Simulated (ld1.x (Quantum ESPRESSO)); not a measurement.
# Europium: generating and testing a TM potential, part 2 of 2

Do these settings give a usable potential? It is generated, then checked for transferability, scattering, ghosts and hardness.

ld1.x (Quantum ESPRESSO) 7.5; LDA (PW92), scalar-relativistic. Step numbers count through all parts.

### Step 3. Testing the new file in other configurations

Eu.test.in reads:

```
 &input
   title='Eu', zed=63., rel=1, dft='PW', iswitch=2,
   config='[Xe] 4f6 5d0 6s0 6p0'
 /
 &test
   file_pseudo='Eu.UPF', nconf=10,
   configts(1)='4f6 5d0 6s0 6p0',
   configts(2)='4f7 5d0 6s2 6p0',
   configts(3)='4f7 5d0 6s1 6p0',
   configts(4)='4f7 5d0 6s0 6p0',
   configts(5)='4f8 5d0 6s0 6p0',
   configts(6)='4f6 5d0 6s2 6p0',
   configts(7)='4f7 5d0.5 6s1.5 6p0',
   configts(8)='4f7 5d1 6s0 6p0',
   configts(9)='4f6 5d0 6s0 6p0', lsdts(9)=1,
   configts(10)='4f7 5d0 6s2 6p0', lsdts(10)=1
 /
```

Command:

```console
ld1.x < Eu.test.in > Eu.test.out
```

Eu.test.out, the pseudopotential blocks, each with the warnings that came before it:

```text
     ---------------------- Testing the pseudopotential ----------------------

     Eu
     scalar relativistic calculation

     atomic number is 63.00   valence charge is  9.00
     dft =PW   lsd =0 sic =0 latt =0  beta=0.20 tr2=1.0E-14
     mesh =1261 r(mesh) = 100.16965 xmin = -7.00 dx = 0.01250

     n l     nl             e AE (Ry)        e PS (Ry)    De AE-PS (Ry)
     4 3     4F   1( 6.00)       -2.45740       -2.45740        0.00000
     3 2     5D   1( 0.00)       -1.82003       -1.82003        0.00000
     1 0     6S   1( 0.00)       -1.63385       -1.63385       -0.00001
     2 1     6P   1( 0.00)       -1.23703       -1.23703       -0.00000

     eps = 2.8E-16  iter =  4

     Etot =  -21670.246432 Ry,  -10835.123216 Ha, -294838.722857 eV
     Etotps =   -63.532367 Ry,     -31.766184 Ha,    -864.401889 eV

     Ekin =     152.970024 Ry,      76.485012 Ha,    2081.263204 eV
     Encl =    -103.077814 Ry,     -51.538907 Ha,   -1402.445100 eV
     Ehrt =      35.338662 Ry,      17.669331 Ha,     480.806984 eV
     Ecxc =     -27.589079 Ry,     -13.794539 Ha,    -375.368540 eV
     (Ecc =     -14.654623 Ry,      -7.327312 Ha,    -199.386310 eV)
     Epseu=    -121.174160 Ry,     -60.587080 Ha,   -1648.658437 eV

     ---------------------- End of pseudopotential test ----------------------

     BEWARE! Errors in PS-KS equations
     Warning: n=1, l=0 expected 0 nodes, found 1
     Warning: n=2, l=1 expected 0 nodes, found 3
     Warning: n=3, l=2 expected 0 nodes, found 2
     ---------------------- Testing the pseudopotential ----------------------

     Eu
     [...]
     n l     nl             e AE (Ry)        e PS (Ry)    De AE-PS (Ry)
     4 3     4F   1( 7.00)       -0.21445       -0.00020       -0.21425  !
     3 2     5D   1( 0.00)       -0.12587       -0.12587        0.00000
     1 0     6S   1( 2.00)       -0.27670       -0.40336        0.12666  !
     2 1     6P   1( 0.00)       -0.09140       -0.09140        0.00000

     eps = 5.3E-15  iter = 23

     Etot =  -21673.361122 Ry,  -10836.680561 Ha, -294881.100369 eV
     Etotps =   -15.462767 Ry,      -7.731384 Ha,    -210.381663 eV
     dEtot_ae =      -3.114690 Ry
     dEtot_ps =      48.069600 Ry,   Delta E=     -51.184290 Ry

     [...]
     ---------------------- End of pseudopotential test ----------------------

     BEWARE! Errors in PS-KS equations
     ---------------------- Testing the pseudopotential ----------------------

     Eu
     [...]
     n l     nl             e AE (Ry)        e PS (Ry)    De AE-PS (Ry)
     4 3     4F   1( 7.00)       -0.67492       -0.00043       -0.67449  !
     3 2     5D   1( 0.00)       -0.54173       -0.54173        0.00000
     1 0     6S   1( 1.00)       -0.64583       -0.70341        0.05758  !
     2 1     6P   1( 0.00)       -0.40275       -0.40275        0.00000

     eps = 2.0E-17  iter = 43

     Etot =  -21672.903842 Ry,  -10836.451921 Ha, -294874.878758 eV
     Etotps =   -15.361043 Ry,      -7.680522 Ha,    -208.997644 eV
     dEtot_ae =      -2.657410 Ry
     dEtot_ps =      48.171324 Ry,   Delta E=     -50.828733 Ry

     [...]
     ---------------------- End of pseudopotential test ----------------------

     ---------------------- Testing the pseudopotential ----------------------

     Eu
     [...]
     n l     nl             e AE (Ry)        e PS (Ry)    De AE-PS (Ry)
     4 3     4F   1( 7.00)       -1.20862       -1.03946       -0.16916  !
     3 2     5D   1( 0.00)       -1.01304       -0.96933       -0.04371  !
     1 0     6S   1( 0.00)       -1.02694       -1.02694        0.00000
     2 1     6P   1( 0.00)       -0.71703       -0.71703        0.00000

     eps = 1.7E-15  iter = 12

     Etot =  -21672.063311 Ry,  -10836.031655 Ha, -294863.442746 eV
     Etotps =   -65.248289 Ry,     -32.624145 Ha,    -887.748202 eV
     dEtot_ae =      -1.816878 Ry
     dEtot_ps =      -1.715922 Ry,   Delta E=      -0.100956 Ry

     [...]
     ---------------------- End of pseudopotential test ----------------------

     BEWARE! Errors in PS-KS equations
     ---------------------- Testing the pseudopotential ----------------------

     Eu
     [...]
     n l     nl             e AE (Ry)        e PS (Ry)    De AE-PS (Ry)
     4 3     4F   1( 8.00)       -0.26531       -0.02388       -0.24144  !
     3 2     5D   1( 0.00)       -0.38259       -0.38259        0.00000
     1 0     6S   1( 0.00)       -0.53799       -0.53799        0.00000
     2 1     6P   1( 0.00)       -0.32414       -0.32414        0.00000

     eps = 1.8E-29  iter =  7

     Etot =  -21672.765905 Ry,  -10836.382953 Ha, -294873.002034 eV
     Etotps =   -14.845650 Ry,      -7.422825 Ha,    -201.985361 eV
     dEtot_ae =      -2.519473 Ry
     dEtot_ps =      48.686717 Ry,   Delta E=     -51.206190 Ry

     [...]
     ---------------------- End of pseudopotential test ----------------------

     ---------------------- Testing the pseudopotential ----------------------

     Eu
     [...]
     n l     nl             e AE (Ry)        e PS (Ry)    De AE-PS (Ry)
     4 3     4F   1( 6.00)       -1.26585       -1.02323       -0.24262  !
     3 2     5D   1( 0.00)       -0.74765       -0.69942       -0.04823  !
     1 0     6S   1( 2.00)       -0.75592       -0.70709       -0.04883  !
     2 1     6P   1( 0.00)       -0.47407       -0.47407        0.00000

     eps = 6.9E-15  iter = 22

     Etot =  -21672.643063 Ry,  -10836.321531 Ha, -294871.330678 eV
     Etotps =   -65.893597 Ry,     -32.946798 Ha,    -896.528059 eV
     dEtot_ae =      -2.396631 Ry
     dEtot_ps =      -2.361230 Ry,   Delta E=      -0.035401 Ry

     [...]
     ---------------------- End of pseudopotential test ----------------------

     BEWARE! Errors in PS-KS equations
     ---------------------- Testing the pseudopotential ----------------------

     Eu
     [...]
     n l     nl             e AE (Ry)        e PS (Ry)    De AE-PS (Ry)
     4 3     4F   1( 7.00)       -0.17312       -0.01558       -0.15754  !
     3 2     5D   1( 0.50)       -0.10318       -0.01151       -0.09167  !
     1 0     6S   1( 1.50)       -0.26300       -0.10257       -0.16043  !
     2 1     6P   1( 0.00)       -0.08574       -0.08574        0.00000

     eps = 5.9E-16  iter = 22

     Etot =  -21673.283385 Ry,  -10836.641692 Ha, -294880.042703 eV
     Etotps =   -14.923301 Ry,      -7.461650 Ha,    -203.041847 eV
     dEtot_ae =      -3.036953 Ry
     dEtot_ps =      48.609067 Ry,   Delta E=     -51.646019 Ry

     [...]
     ---------------------- End of pseudopotential test ----------------------

     ---------------------- Testing the pseudopotential ----------------------

     Eu
     [...]
     n l     nl             e AE (Ry)        e PS (Ry)    De AE-PS (Ry)
     4 3     4F   1( 7.00)       -0.54806       -0.40487       -0.14319  !
     3 2     5D   1( 1.00)       -0.45529       -0.43556       -0.01973  !
     1 0     6S   1( 0.00)       -0.58462       -0.58462        0.00000
     2 1     6P   1( 0.00)       -0.35612       -0.35612        0.00000

     eps = 1.4E-15  iter = 14

     Etot =  -21672.786332 Ry,  -10836.393166 Ha, -294873.279955 eV
     Etotps =   -65.938057 Ry,     -32.969028 Ha,    -897.132965 eV
     dEtot_ae =      -2.539900 Ry
     dEtot_ps =      -2.405690 Ry,   Delta E=      -0.134210 Ry

     [...]
     ---------------------- End of pseudopotential test ----------------------

     ---------------------- Testing the pseudopotential ----------------------

     Eu
     [...]
     n l     nl             e AE (Ry)        e PS (Ry)    De AE-PS (Ry)
     4 3     4F   1( 6.00)       -2.57467       -2.63792        0.06325  !
     3 2     5D   1( 0.00)       -1.84800       -1.84190       -0.00610  !
     1 0     6S   1( 0.00)       -1.64569       -1.64585        0.00016
     2 1     6P   1( 0.00)       -1.24559       -1.24559        0.00000
     4 3     4F   2( 0.00)       -2.25369       -2.01155       -0.24214  !
     3 2     5D   2( 0.00)       -1.78002       -1.76351       -0.01651  !
     1 0     6S   2( 0.00)       -1.61507       -1.57080       -0.04427  !
     2 1     6P   2( 0.00)       -1.22280       -1.22280        0.00000

     eps = 2.0E-17  iter =  8

     Etot =  -21670.728743 Ry,  -10835.364372 Ha, -294845.285030 eV
     Etotps =   -64.464771 Ry,     -32.232386 Ha,    -877.087895 eV
     dEtot_ae =      -0.482311 Ry
     dEtot_ps =      -0.932404 Ry,   Delta E=       0.450093 Ry

     [...]
     ---------------------- End of pseudopotential test ----------------------

     BEWARE! Errors in PS-KS equations
     ---------------------- Testing the pseudopotential ----------------------

     Eu
     [...]
     n l     nl             e AE (Ry)        e PS (Ry)    De AE-PS (Ry)
     4 3     4F   1( 7.00)       -0.31136       -0.00554       -0.30582  !
     3 2     5D   1( 0.00)       -0.14329       -0.14329        0.00000
     1 0     6S   1( 1.00)       -0.28411       -0.28411        0.00000
     2 1     6P   1( 0.00)       -0.09467       -0.09467        0.00000
     4 3     4F   2( 0.00)        0.00120        0.00120        0.00000
     3 2     5D   2( 0.00)       -0.09816       -0.09816        0.00000
     1 0     6S   2( 1.00)       -0.26456       -0.26456        0.00000
     2 1     6P   2( 0.00)       -0.08719       -0.08719        0.00000

     eps = 8.5E-15  iter = 30

     Etot =  -21673.947593 Ry,  -10836.973796 Ha, -294889.079708 eV
     Etotps =   -15.242059 Ry,      -7.621030 Ha,    -207.378779 eV
     dEtot_ae =      -3.701160 Ry
     dEtot_ps =      48.290308 Ry,   Delta E=     -51.991468 Ry

     [...]
     ---------------------- End of pseudopotential test ----------------------
```


The tests as a table, with energies relative to 4f6 5d0 6s0 6p0. Spin-polarised rows fill open shells by Hund's rule and count from the unpolarised reference.

```csv
valence configuration,charge,ΔE all-electron (eV),error AE − PS (meV)
4f7 5d0 6s0 6p0,+2,-24.720,-1374
4f6 5d0 6s2 6p0,+1,-32.608,-482
4f7 5d1 6s0 6p0,+1,-34.557,-1826
4f6 5d0 6s0 6p0 (spin-polarised),+3,-6.562,+6124
```

### Step 4. Scattering by logarithmic derivatives

Taken from the files of the generation run. The phase is arctan(r·u′/u) with u = r·R, unwrapped, with energies in Ry. A pole is an energy at which the radial function vanishes at the test radius. The pseudo phase is shifted by a multiple of π to meet the all-electron one at the reference energy. Levels narrower than the energy grid can be missing from the poles. The last column is the largest difference on the grid between −1 and +1 Ry.

| channel | radius (bohr) | reference (Ry) | poles AE | poles PS | window around the reference with phases within 0.05 rad (Ry) | largest difference near zero (rad) |
| --- | --- | --- | --- | --- | --- | --- |
| s | 3.49 | -1.63 | -0.61, 4.77 | -2.82, -0.53 | -2.5 to 0.6 | 0.068 |
| p | 3.49 | -1.24 | -3.73, 0.35 | -1.29, 0.52, 4.81 | -1.3 to 2.2 | 0.048 |
| d | 3.49 | -1.82 | -1.60, 2.10 | -1.60, 2.08 | below 4.2 | 0.005 |
| f | 3.49 | -2.46 | -2.44, 0.62, 4.67 | -2.44, 0.91 | below -0.9 | 0.293 |

Phases (rad) along the scan:

```
E (Ry)    f AE    f PS    d AE    d PS
 -4.00   1.407   1.407   1.387   1.387
 -3.52   1.393   1.393   1.363   1.363
 -3.04   1.372   1.372   1.325   1.325
 -2.56   1.327   1.327   1.245   1.245
 -2.08  -1.825  -1.824   0.759   0.759
 -1.60  -1.897  -1.894  -1.568  -1.568
 -1.12  -2.060  -2.042  -1.769  -1.769
 -0.64  -2.787  -2.613  -1.940  -1.940
 -0.16  -4.306  -4.151  -2.424  -2.425
  0.32  -4.626  -4.558  -3.949  -3.953
  0.80  -4.751  -4.692  -4.454  -4.455
  1.28  -4.851  -4.772  -4.601  -4.602
  1.76  -5.003  -4.849  -4.675  -4.676
  2.24  -5.576  -4.962  -4.726  -4.728
  2.72  -7.294  -5.256  -4.770  -4.774
  3.20  -7.645  -6.696  -4.820  -4.826
  3.68  -7.753  -7.506  -4.891  -4.905
  4.16  -7.811  -7.682  -5.041  -5.089
  4.64  -7.852  -7.758  -5.689  -6.078
```

### Step 5. Plane-wave convergence, by spherical Bessel functions

A separate test, outside the generator: the pseudo-atom's Hamiltonian at the reference potential is diagonalised in spherical Bessel functions j_l(qr) that vanish at 20 bohr, with q² up to the cutoff.

All-electron valence levels (Ry): 6s -1.6339, 6p -1.2370, 5d -1.8200, 4f -2.4574. The lowest levels of each channel (Ry) by cutoff; the last column sums, over occupied levels, occupation times the distance from the level at 400 Ry. A positive value at high cutoff is not a bound level.

```
cutoff (Ry)     s #1     s #2     p #1     p #2     d #1     f #1  Σ f·Δε (mRy)
          8  -2.1714  -1.2251  -1.2363  -0.8936  -1.7289  -0.6868       10623.5
         15  -2.7437  -1.5933  -1.2841  -1.2365  -1.8151  -0.6975       10559.6
         25  -2.8136  -1.6181  -1.2926  -1.2370  -1.8200  -0.7004       10542.1
         40  -2.8312  -1.6296  -1.2934  -1.2370  -1.8200  -0.7058       10509.8
         55  -2.8357  -1.6327  -1.2934  -1.2370  -1.8200  -0.7231       10405.9
         80  -2.8371  -1.6337  -1.2934  -1.2370  -1.8200  -1.2270        7382.3
        110  -2.8372  -1.6337  -1.2934  -1.2370  -1.8200  -2.2405        1301.9
        160  -2.8373  -1.6338  -1.2934  -1.2370  -1.8200  -2.4538          21.5
        180  -2.8373  -1.6338  -1.2934  -1.2370  -1.8200  -2.4566           5.1
        230  -2.8373  -1.6339  -1.2934  -1.2370  -1.8200  -2.4571           2.1
        260  -2.8373  -1.6339  -1.2934  -1.2370  -1.8200  -2.4573           1.0
        350  -2.8373  -1.6339  -1.2934  -1.2370  -1.8200  -2.4574           0.1
        400  -2.8373  -1.6339  -1.2934  -1.2370  -1.8200  -2.4574           0.0
```

The sum stays within 10 mRy from 180 Ry and within 1 mRy from 260 Ry. The sum leaves out empty levels, which can need more. Ghost test: ghost states, bound below the all-electron valence or empty levels of the same l: s at -38.6 eV, p at -17.6 eV.

### Step 6. Summary of results

The summary covers parts 1 to 2.

```
                                                quantity                                              value
               cutoffs for 10 and 1 mRy, occupied levels                                  180 Ry and 260 Ry
                                            bound ghosts                     s at -38.60 eV, p at -17.60 eV
         largest test error (AE − PS), unpolarised tests  -1826 meV, for 4f7 5d1 6s0 6p0 (5 tests unsolved)
largest phase difference near zero energy, channels read                                          0.293 rad
```

**Reading.** A bound ghost (s, p) makes it unfit for use: electrons can fall into a state that the atom doesn't have. The worst unpolarised test, 4f7 5d1 6s0 6p0, is off by 1826 meV on 34.6 eV; by total energies transferability rates as poor. The spin-polarised tests miss by far more, up to 6124 meV (4f6 5d0 6s0 6p0). Of the tests 5 gave no usable energy difference, which is a warning in itself. The potential is very hard: the looser tolerance needs 180 Ry. Of the channels read, f scatters worst near zero energy, by up to 0.29 rad. All of this concerns the isolated atom, not yet a solid.

Cost: the run behind this needed 2.9 s of wall time on one thread of Arm Neoverse V2. The machine was shared with other jobs, which can slow a run.
